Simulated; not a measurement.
# Ti4Ru: a trial structure relaxed, part 3 of 3

The task: take a trial cell of Ti4Ru to zero force and stress.

DFT PBE, scalar-relativistic, plane waves, PAW. Earlier steps stand in the parts before.

### Step 4. Spin check on a coarse mesh

input.yaml

```yaml
crystal:
  lattice:
    - [5.4245826562, 0.0, 0.0]
    - [-2.7122913281, 4.6978263852, 0.0]
    - [0.0, 0.0, 4.3176890272]
  atoms:
    - { symbol: Ti, position: [0.0, 0.0, 0.5], spin: 1.0 }
    - { symbol: Ti, position: [0.5, 0.0, 0.5], spin: 1.0 }
    - { symbol: Ti, position: [0.0, 0.5, 0.5], spin: 1.0 }
    - { symbol: Ti, position: [0.5, 0.5, 0.5], spin: 1.0 }
    - { symbol: Ru, position: [0.0, 0.0, 0.0], spin: 1.0 }
basis:
  ecutwfc: 420
kpoints:
  mp_grid: { grid: [6, 6, 4] }
hamiltonian:
  xc: pbe
scf:
  occupations: { method: gaussian, width: 0.1 }
  lower_state_search: "off"
output:
  forces: true
  stress: true
  eigenvalues: true
  populations: true
magnetization:
  spin_polarized: true
```

Run with:

```sh
$ dft run input.yaml --threads 1 --pin off --max-ram 2560MiB --backend cpu --events-out ev --progress --plain --runs-dir out
```

Output (excerpt; [...] marks lines left out):

```text
[...]
SCF converged after 23 iterations
Magnetization: 0.0000 μB (32.0000 up, 32.0000 down)
Absolute magnetization: 0.0000 μB (∫|ρ↑−ρ↓|, with the PAW one-centre terms)
Spin contamination: 0.0000 ħ² per cell (⟨S²⟩ above its minimum at these occupations)
[...]
       -0.000000      -0.347449      -0.000000
       -0.000000      -0.000000      -0.050557
  P = ⅓ Tr σ = -0.2485 GPa (-2.485 kbar)
--- Band table (eV; the first three rows and the last of 42) ---
[...]
--- Löwdin populations: 5 sites ---
  site symbol       q [e]    m [muB]
     0     Ti     11.9330     0.0000
     1     Ti     11.7454     0.0000
     2     Ti     11.7454     0.0000
     3     Ti     11.7454     0.0000
     4     Ru     16.3495    -0.0000
  spilling = 0.007518 (of n_electrons = 64.000000)
```

It took 29 s on 1 thread of Intel Xeon at 2.70GHz, shared host; peak memory 0.49 GiB.

Site by site:

| atom | Löwdin electrons |
| --- | --- |
| Ti1 | 11.93 |
| Ti2 | 11.75 |
| Ti3 | 11.75 |
| Ti4 | 11.75 |
| Ru5 | 16.35 |

The Löwdin counts miss 0.48 of the 64 electrons, which the atomic orbitals do not span, so they are no charges.

The same cell is solved with trial moments on Ru and Ti. The largest site moment that stays is 0.00 μB and the cell's total 0.00 μB. The workflow keeps spin only above 0.25 μB on a site, so the next run goes without spin.

### Step 5. Full relaxation

The end of the coarse run is made exact in the group found at a tolerance of 0.06 Å and reduced to its primitive cell.

input.yaml

```yaml
crystal:
  lattice:
    - [5.4245826562, 0.0, 0.0]
    - [-2.7122913281, 4.6978263852, 0.0]
    - [0.0, 0.0, 4.3176890272]
  atoms:
    - { symbol: Ti, position: [0.0, 0.0, 0.5] }
    - { symbol: Ti, position: [0.5, 0.0, 0.5] }
    - { symbol: Ti, position: [0.0, 0.5, 0.5] }
    - { symbol: Ti, position: [0.5, 0.5, 0.5] }
    - { symbol: Ru, position: [0.0, 0.0, 0.0] }
basis:
  ecutwfc: 420
kpoints:
  mp_grid: { grid: [12, 12, 10] }
hamiltonian:
  xc: pbe
scf:
  occupations: { method: gaussian, width: 0.1 }
output:
  forces: true
  stress: true
  eigenvalues: true
relax:
  adjacent_minimum: "off"
  f_tol: 0.01
  max_steps: 80
  cell: { stress_tol: 0.05 }
```

Run with:

```sh
$ dft run input.yaml --threads 1 --pin off --max-ram 2560MiB --backend cpu --events-out ev --progress --plain --runs-dir out
```

Output:

```text
Warning: RAYON_NUM_THREADS=1 ignored (pool sized by the plan → 1); use --threads N
[... 9 set-up lines as earlier in the session ...]
Crystal: 5 atoms, lattice volume = 110.031 Å³
Basis set: ecut = 420 eV, 2133 PW (Γ), exchange–correlation on 80×80×60 points (8 copies of the dense FFT grid, shifted against one another)
Bands: 39, of which v1, the nominal top of the filled ones, is band 32 counted from 1 (31 counted from 0)
Symmetry: 24 space group operations
Space group: P6/mmm (ITA 191), of the structure as read, at distance tolerance 4.8e-5 Å
k-points: 114 of 1440
[... 8 set-up lines as earlier in the session ...]
SCF iter   1: F=—  HF=-15872.115415 eV  |F-HF|=—  |Δ(HF+E_count)|=         —  Δρ=1.14e-2  dr2=1.83e-1  ethr=1.77e-3  ⟨swp⟩=5.0  Hψ=15344  notcnv=0
preconditioner: auto → Kerker (q_TF=auto, 2.493 Å⁻¹)  [metal: Δε(μ)=0.006 eV  Ē_g=2.666 eV  σ=0.100 eV  W_gap=0.04  n_scr=26 (ndim 8)  ℏωp=17.3 eV  f_vac=0.005  D(μ)=7.33/eV (n_scr^D=70)]
SCF iter   2: F=—  HF=-15872.095993 eV  |F-HF|=—  |Δ(HF+E_count)|=   1.94e-2  Δρ=5.18e-3  dr2=3.75e-2  ethr=2.86e-4  ⟨swp⟩=2.0  Hψ=6117  notcnv=0  defer=31
SCF iter   3: F=—  HF=-15872.090790 eV  |F-HF|=—  |Δ(HF+E_count)|=   5.20e-3  Δρ=2.09e-3  dr2=9.13e-3  ethr=5.86e-5  ⟨swp⟩=1.7  Hψ=4571  notcnv=0  defer=31
SCF iter   4: F=—  HF=-15872.090192 eV  |F-HF|=—  |Δ(HF+E_count)|=   5.98e-4  Δρ=8.33e-4  dr2=1.88e-3  ethr=1.43e-5  ⟨swp⟩=1.8  Hψ=4787  notcnv=0  defer=31
SCF iter   5: F=—  HF=-15872.090155 eV  |F-HF|=—  |Δ(HF+E_count)|=   3.73e-5  Δρ=3.27e-4  dr2=2.50e-4  ethr=2.93e-6  ⟨swp⟩=2.0  Hψ=5082  notcnv=0  defer=31
SCF iter   6: F=—  HF=-15872.090153 eV  |F-HF|=—  |Δ(HF+E_count)|=   1.65e-6  Δρ=9.24e-5  dr2=1.32e-5  ethr=3.91e-7  ⟨swp⟩=2.0  Hψ=5692  notcnv=0  defer=31
SCF iter   7: F=—  HF=-15872.090119 eV  |F-HF|=—  |Δ(HF+E_count)|=   3.41e-5  Δρ=3.77e-5  dr2=2.52e-6  ethr=2.06e-8  ⟨swp⟩=2.0  Hψ=8000  notcnv=0  defer=69
SCF iter   8: F=-15872.090119 eV  HF=-15872.090119 eV  |F-HF|=8.78e-9  |Δ(HF+E_count)|=   2.22e-7  Δρ=9.94e-6  dr2=9.25e-8  ethr=1.56e-10  ⟨swp⟩=8.2  Hψ=19886  notcnv=0
SCF 1 converged in 8 iterations: F = -15872.090119 eV  dr2 = 9.25e-8
relax step   1: F+E_penalty+E_count = -15872.09011935 eV  Δ(F+E_penalty+E_count) = +0.000e0 eV  max|allowed force component| = 7.531e-29 eV/Å  Δτ_max = 0.0000 Å  P = -0.375 GPa  Ω = 110.031 Å³  (8 SCF iters, dr2 threshold 1.00e-7 eV, accepted)
Crystal: 5 atoms, lattice volume = 109.300 Å³
Basis set: ecut = 420 eV, 2109 PW (Γ), exchange–correlation on 80×80×60 points (8 copies of the dense FFT grid, shifted against one another)
[... 2 set-up lines as earlier in the session ...]
iter 1 solved again at ethr=3.18e-5 eV; its pass at ethr=3.10e-3 eV (dr2=2.04e-2 eV) is discarded
SCF iter   1: F=—  HF=-15872.092584 eV  |F-HF|=—  |Δ(HF+E_count)|=         —  Δρ=2.72e-3  dr2=1.91e-2  ethr=3.18e-5  ⟨swp⟩=1.0  Hψ=18105  notcnv=0
preconditioner: auto → Kerker (q_TF=auto, 2.495 Å⁻¹)  [metal: Δε(μ)=0.017 eV  Ē_g=2.665 eV  σ=0.100 eV  W_gap=0.10  n_scr=26 (ndim 8)  ℏωp=17.4 eV  f_vac=0.000  D(μ)=7.62/eV (n_scr^D=82)]
SCF iter   2: F=—  HF=-15872.091366 eV  |F-HF|=—  |Δ(HF+E_count)|=   1.22e-3  Δρ=6.49e-4  dr2=1.45e-3  ethr=2.98e-5  ⟨swp⟩=1.4  Hψ=4523  notcnv=0
SCF iter   3: F=—  HF=-15872.091235 eV  |F-HF|=—  |Δ(HF+E_count)|=   1.31e-4  Δρ=2.60e-4  dr2=1.65e-4  ethr=2.27e-6  ⟨swp⟩=1.4  Hψ=4552  notcnv=0
SCF iter   4: F=—  HF=-15872.091158 eV  |F-HF|=—  |Δ(HF+E_count)|=   7.68e-5  Δρ=7.34e-5  dr2=8.29e-6  ethr=2.58e-7  ⟨swp⟩=2.1  Hψ=8015  notcnv=0
SCF iter   5: F=—  HF=-15872.091157 eV  |F-HF|=—  |Δ(HF+E_count)|=   1.16e-6  Δρ=3.44e-5  dr2=3.26e-6  ethr=1.30e-8  ⟨swp⟩=2.0  Hψ=5607  notcnv=0
SCF iter   6: F=-15872.091157 eV  HF=-15872.091157 eV  |F-HF|=1.18e-7  |Δ(HF+E_count)|=   3.27e-7  Δρ=1.24e-5  dr2=2.71e-7  ethr=7.81e-10  ⟨swp⟩=3.9  Hψ=15662  notcnv=0
SCF 2 converged in 6 iterations: F = -15872.091157 eV  dr2 = 2.71e-7
relax step   2: F+E_penalty+E_count = -15872.09115678 eV  Δ(F+E_penalty+E_count) = -1.037e-3 eV  max|allowed force component| = 8.625e-30 eV/Å  Δτ_max = 0.0000 Å  P = +0.103 GPa  Ω = 109.300 Å³  energy of the carried Pulay correction = +9.822e-5 eV  (6 SCF iters, dr2 threshold 5.00e-7 eV, accepted)
Crystal: 5 atoms, lattice volume = 109.444 Å³
iter 1 solved again at ethr=1.00e-6 eV; its pass at ethr=3.10e-3 eV (dr2=6.41e-4 eV) is discarded
SCF iter   1: F=—  HF=-15872.091269 eV  |F-HF|=—  |Δ(HF+E_count)|=         —  Δρ=4.91e-4  dr2=6.06e-4  ethr=1.00e-6  ⟨swp⟩=1.0  Hψ=17320  notcnv=0
preconditioner: auto → Kerker (q_TF=auto, 2.495 Å⁻¹)  [metal: Δε(μ)=0.014 eV  Ē_g=2.672 eV  σ=0.100 eV  W_gap=0.08  n_scr=26 (ndim 8)  ℏωp=17.4 eV  f_vac=0.000  D(μ)=7.61/eV (n_scr^D=70)]
SCF iter   2: F=—  HF=-15872.091236 eV  |F-HF|=—  |Δ(HF+E_count)|=   3.35e-5  Δρ=1.08e-4  dr2=4.03e-5  ethr=9.47e-7  ⟨swp⟩=1.6  Hψ=4583  notcnv=0
SCF iter   3: F=—  HF=-15872.091193 eV  |F-HF|=—  |Δ(HF+E_count)|=   4.27e-5  Δρ=4.42e-5  dr2=4.36e-6  ethr=6.29e-8  ⟨swp⟩=1.6  Hψ=4636  notcnv=0
SCF iter   4: F=—  HF=-15872.091185 eV  |F-HF|=—  |Δ(HF+E_count)|=   8.21e-6  Δρ=1.27e-5  dr2=2.37e-7  ethr=6.82e-9  ⟨swp⟩=2.0  Hψ=8031  notcnv=0
SCF iter   5: F=—  HF=-15872.091185 eV  |F-HF|=—  |Δ(HF+E_count)|=   3.54e-8  Δρ=5.08e-6  dr2=7.47e-8  ethr=3.71e-10  ⟨swp⟩=2.0  Hψ=5510  notcnv=0
SCF iter   6: F=-15872.091185 eV  HF=-15872.091185 eV  |F-HF|=3.96e-9  |Δ(HF+E_count)|=   9.53e-9  Δρ=2.13e-6  dr2=8.20e-9  ethr=4.81e-11  ⟨swp⟩=4.0  Hψ=13596  notcnv=0
SCF 3 converged in 6 iterations: F = -15872.091185 eV  dr2 = 8.20e-9
relax step   3: F+E_penalty+E_count = -15872.09118488 eV  Δ(F+E_penalty+E_count) = -2.810e-5 eV  max|allowed force component| = 1.409e-29 eV/Å  Δτ_max = 0.0000 Å  P = +0.003 GPa  Ω = 109.444 Å³  energy of the carried Pulay correction = +7.793e-5 eV  (6 SCF iters, dr2 threshold 3.08e-8 eV, accepted)
Initial wavefunctions: pseudopotential atomic-orbital guess (no wavefunctions were taken with the density)
iter 1 solved again at ethr=7.25e-7 eV; its pass at ethr=3.10e-3 eV (dr2=4.64e-4 eV) is discarded
SCF iter   1: F=—  HF=-15872.091143 eV  |F-HF|=—  |Δ(HF+E_count)|=         —  Δρ=8.51e-6  dr2=3.00e-8  ethr=7.25e-7  ⟨swp⟩=3.3  Hψ=26334  notcnv=0
eigensolver tolerance schedule: the retry pair's looser diagonalisation over-reported the residual by 15456.60 of it (diagonalisation noise at an unbounded share of the residual, at the tolerance the schedule requests for it); recorded, not acted on — ethr = c·dr2/N_el stays at c = 1.0e-1
preconditioner: auto → Kerker (q_TF=auto, 2.495 Å⁻¹)  [metal: Δε(μ)=0.016 eV  Ē_g=2.671 eV  σ=0.100 eV  W_gap=0.09  n_scr=26 (ndim 8)  ℏωp=17.4 eV  f_vac=0.000  D(μ)=7.61/eV (n_scr^D=70)]
SCF iter   2: F=—  HF=-15872.091104 eV  |F-HF|=—  |Δ(HF+E_count)|=   3.91e-5  Δρ=4.59e-6  dr2=6.99e-9  ethr=4.69e-11  ⟨swp⟩=3.4  Hψ=11701  notcnv=0
SCF iter   3: F=—  HF=-15872.091104 eV  |F-HF|=—  |Δ(HF+E_count)|=   1.36e-9  Δρ=1.99e-6  dr2=2.38e-9  ethr=1.09e-11  ⟨swp⟩=2.8  Hψ=8069  notcnv=0
SCF iter   4: F=—  HF=-15872.091104 eV  |F-HF|=—  |Δ(HF+E_count)|=  5.06e-10  Δρ=5.01e-7  dr2=4.07e-10  ethr=3.73e-12  ⟨swp⟩=2.0  Hψ=5552  notcnv=0
SCF iter   5: F=—  HF=-15872.091104 eV  |F-HF|=—  |Δ(HF+E_count)|=  2.00e-11  Δρ=2.83e-7  dr2=1.34e-10  ethr=1.00e-12  ⟨swp⟩=2.1  Hψ=7661  notcnv=0
SCF iter   6: F=-15872.091104 eV  HF=-15872.091104 eV  |F-HF|=1.09e-11  |Δ(HF+E_count)|=  3.64e-12  Δρ=1.71e-7  dr2=2.01e-11  ethr=1.00e-12  ⟨swp⟩=5.4  Hψ=14770  notcnv=0
SCF 4 converged in 6 iterations: F = -15872.091104 eV  dr2 = 2.01e-11
relax step   4: F+E_penalty+E_count = -15872.09110361 eV  Δ(F+E_penalty+E_count) = +8.127e-5 eV  max|allowed force component| = 1.304e-29 eV/Å  Δτ_max = 0.0000 Å  P = +0.005 GPa  Ω = 109.444 Å³  stress off target by 1.40e-2 GPa  SCF on the basis re-selected at this cell (its energy is not comparable with the rows above)  (6 SCF iters)
basis re-selected at this cell: Δ(F+E_penalty+E_count) = +8.127e-5 eV, ΔP = +0.001 GPa vs the last step (what re-selecting the basis moved, of the pressure what is left beyond the Pulay correction that the steps carried, after the strain that the cell walked since its last selection, with what the two solves' SCF thresholds leave and, on support functions, any second-order correction that the steps lacked; it is no measure of the basis error at this ecutwfc). This SCF's stress stands 1.40e-2 GPa from its target on what of the cell is left free (relax.cell.stress_tol is 5.00e-2 GPa) and its largest allowed force component is 1.30e-29 eV/Å (relax.f_tol is 1.00e-2 eV/Å): within both
SCF converged after 6 iterations
Free energy (F): -15872.091104 eV
Harris-Foulkes:  -15872.091104 eV  (|F-HF|=1.09e-11)
Internal energy: -15872.053036 eV  (E = F + TS)
E sigma→0 (E₀):  -15872.072070 eV
Entropy (-TS):   -0.038068 eV (-7.614 meV/atom)
Fermi energy:    10.223602 eV
--- Per-component energies (eV) ---
  E_band       = -1022.701628
  E_kinetic    = 1610.849929
  E_local      = -6801.672769  (includes V_loc(G=0)·N_el)
  E_nonlocal   = 386.044630
  E_hartree    = 2709.515864
  E_xc         = -576.589699
  E_vxc        = -721.766856  (∫ρ·V_xc dr)
  E_paw        = -7657.298088  (= ΣΔE_a)
  E_vpaw       = -915.188848  (= ΣTr[D̂ρ^β])
  E_aug_tail   = 0.000332  (compensation charges beyond the density's cutoff)
  E_ewald      = -5542.903235
  E_smearing   = -0.038068  (= −TS)
  E_closure    = -0.000000  (closes the sum)
  Σ components = -15872.091104   (vs F -15872.091104, Δ=0.00e0)
--- Forces (eV/Å), atoms counted from 1 ---
  atom   1  Ti    -0.00000000    -0.00000000     0.00000000
  atom   2  Ti     0.00000000     0.00000000     0.00000000
  atom   3  Ti     0.00000000     0.00000000     0.00000000
  atom   4  Ti     0.00000000    -0.00000000     0.00000000
  atom   5  Ru     0.00000000    -0.00000000     0.00000000
  max |Σ_I F_I| component: 1.89e-29 eV/Å
--- Stress (GPa, compression-positive) ---
        0.000129      -0.000000      -0.000000
       -0.000000       0.000129      -0.000000
       -0.000000      -0.000000       0.013974
  P = ⅓ Tr σ = 0.0047 GPa (0.047 kbar)
--- Band table (eV; the first three rows and the last of 114) ---
  k-point 0: bands = ["-61.7224", "-46.6149", "-46.4693", "-46.4693", "-45.7539", "-32.3992", "-31.5984", "-31.5984", "-23.2406", "-23.1349", "-23.1349", "-22.9884", "-22.8730", "-22.8730", "-22.5511", "-22.3913", "-22.3913", "-21.9137", "-21.9137", "-21.8854", "5.1872", "6.6213", "6.7843", "6.7843", "7.7249", "7.7249", "8.0828", "9.1197", "9.6483", "9.7913", "9.7913", "11.3193", "11.3193", "11.3909", "11.3909", "11.9440", "11.9440", "12.2002", "12.2002"]
  k-point 1: bands = ["-61.7222", "-46.6150", "-46.4693", "-46.4693", "-45.7579", "-32.3739", "-31.5981", "-31.5981", "-23.2406", "-23.1352", "-23.1352", "-22.9890", "-22.8733", "-22.8733", "-22.5511", "-22.3914", "-22.3914", "-21.9303", "-21.9147", "-21.9147", "5.2683", "6.8126", "6.8706", "6.8706", "7.7637", "7.7637", "8.0907", "9.0687", "9.5887", "9.7671", "9.7671", "10.9918", "10.9918", "11.3940", "11.3940", "12.2113", "12.2113", "12.2288", "12.2288"]
  k-point 2: bands = ["-61.7217", "-46.6150", "-46.4692", "-46.4692", "-45.7683", "-32.3068", "-31.5973", "-31.5973", "-23.2404", "-23.1360", "-23.1360", "-22.9909", "-22.8741", "-22.8741", "-22.5510", "-22.3915", "-22.3915", "-22.0480", "-21.9174", "-21.9174", "5.4935", "7.1230", "7.1230", "7.3708", "7.8731", "7.8731", "8.1109", "8.9017", "9.4478", "9.6936", "9.6936", "10.4606", "10.4606", "11.3954", "11.3954", "12.2123", "12.2553", "12.2553", "12.5534"]
  k-point 113: bands = ["-61.7202", "-46.5389", "-46.5389", "-46.4717", "-45.8017", "-32.1260", "-31.5953", "-31.5953", "-22.9332", "-22.9332", "-22.9305", "-22.9305", "-22.8947", "-22.8787", "-22.7216", "-22.7216", "-22.4647", "-22.3626", "-22.0466", "-22.0466", "7.7008", "7.7008", "8.4667", "8.7811", "8.7811", "8.8201", "9.3739", "9.3739", "9.5872", "9.5872", "9.7492", "9.9987", "10.2116", "10.2116", "10.8609", "10.8609", "10.8904", "10.8904", "12.0806"]
--- Relaxed structure (3 steps of the walk, 3 accepted, 1 SCFs on fresh bases) ---
  F+E_penalty+E_count = -15872.09110361 eV   max|allowed force component| = 1.304e-29 eV/Å   (the final SCF, on the basis selected at the relaxed cell)
  cell:  # Å, volume = 109.4436 Å³
    - [5.410020236422879, 5.087198892257173e-34, 6.540684290044938e-34]
    - [-2.7050101182114394, 4.685214959730108, 3.0234342475471984e-34]
    - [5.206048571722276e-34, 5.784498413024751e-34, 4.317795857908648]
  atoms:
    - { symbol: Ti, position: [4.5715762482714757e-35, 4.6459682385269806e-35, 0.49999999999999994] }
    - { symbol: Ti, position: [0.5, 4.646426976845472e-35, 0.49999999999999994] }
    - { symbol: Ti, position: [-2.7755575615628914e-17, 0.49999999999999994, 0.49999999999999994] }
    - { symbol: Ti, position: [0.5, 0.49999999999999994, 0.49999999999999994] }
    - { symbol: Ru, position: [3.888471691467568e-35, 3.2794701947100744e-35, 0.0] }
```

It took 1.9 min on 1 thread of Intel Xeon at 2.70GHz, shared host; peak memory 0.66 GiB.

The steps of the relaxation:

```csv
step,E - E(step 1) (eV/cell),largest force component (eV/Å),pressure (GPa),volume (Å³)
1,0.0000,0.0000,-0.37,110.03
2,-0.0010,0.0000,0.10,109.30
3,-0.0011,0.0000,0.00,109.44
4,-0.0010,0.0000,0.00,109.44
```

Step 1 is the start. Step 4 repeats the geometry before it on a plane-wave basis chosen anew for that cell, so its energy need not be comparable with the rows above.

|  | before | after | change |
| --- | --- | --- | --- |
| a (Å) | 5.425 | 5.410 | -0.3 % |
| b (Å) | 5.425 | 5.410 | -0.3 % |
| c (Å) | 4.318 | 4.318 | 0.0 % |
| volume (Å³/atom) | 22.01 | 21.89 | -0.5 % |
| shortest distance (Å) | 2.159 | 2.159 | 0.0 % |
| space group (0.01 Å) | P6/mmm | P6/mmm | same |

Forces and stress were held to the start's 24 operations: a distortion of lower symmetry was not tested.

### Step 6. Summary of results

What follows sums up all 3 parts. Changes of volume or cell count from the first structure of part 1.

| quantity | value |
| --- | --- |
| symmetry at the end (tolerance 0.05 Å) | space group P6/mmm (No. 191) |
| conventional cell | a = 5.410 Å, b = 5.410 Å, c = 4.318 Å, α = 90.00°, β = 90.00°, γ = 120.00° |
| volume | 21.89 Å³/atom |
| energy over the elements | +1.06 eV/atom |
| gap on the mesh | none (metal) |

In words: The symmetry goes from space group P-62m (No. 189) to space group P6/mmm (No. 191), and the volume per atom grows by 44.0 % from the first guess. With a positive formation energy it can't be a ground state. No finished test with a distortion of lower symmetry is shown, so the end may be a saddle point. Other magnetic orders were not searched.
